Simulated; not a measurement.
# CdIn: the cost of one run

Method: DFT PBE, scalar-relativistic, plane waves, PAW.

## Step 1: The system as given

Symmetry: P-6m2, No. 187, hexagonal system. The conventional cell has a = 3.140 Å, b = 3.140 Å, c = 5.772 Å, α = 90.00°, β = 90.00°, γ = 120.00°. Cd (site symmetry -6m2) has 6 Cd at 3.14 Å and 6 In at 3.41 Å as nearest neighbours. Around In (site symmetry -6m2) lie 6 In at 3.14 Å and 6 Cd at 3.41 Å.

As a file:

```
CELL_PARAMETERS angstrom
3.14011 0.00000 0.00000
-1.57006 2.71942 0.00000
0.00000 0.00000 5.77185
ATOMIC_POSITIONS crystal
Cd 0.00000 0.00000 0.50000
In 0.66667 0.33333 0.00000
```

The structure comes from the Materials Project (structure only).

## Step 2: A change within the space group

The change: strain xx, yy, zz, yz, xz, xy = +5.1, +5.1, +3.6, +0.0, +0.0, +0.0 %.

The input, input.yaml:

```yaml
crystal:
  lattice:
    - [3.2988161914, 0.0, 0.0]
    - [-1.6494080957, 2.8568586242, 0.0]
    - [0.0, 0.0, 5.9769794469]
  atoms:
    - { symbol: Cd, position: [0.0, 0.0, 0.5] }
    - { symbol: In, position: [0.66666667, 0.33333333, 0.0] }
basis:
  ecutwfc: 420
kpoints:
  mp_grid: { grid: [15, 15, 8] }
hamiltonian:
  xc: pbe
scf:
  occupations: { method: gaussian, width: 0.1 }
output:
  forces: true
  stress: true
  eigenvalues: true
  populations: true
  write_density: true
  write_potential: true
  elf: true
  volumetric_format: npy
```

Run with:

```sh
> dft run input.yaml --threads 1 --pin off --max-ram 1331MiB --backend cpu --events-out ev --progress --plain --runs-dir out
```

**Question.** How long does this run take on 1 thread of an Arm CPU, shared host, and how much memory does it need?

About 18 s, with a peak of 0.43 GiB.
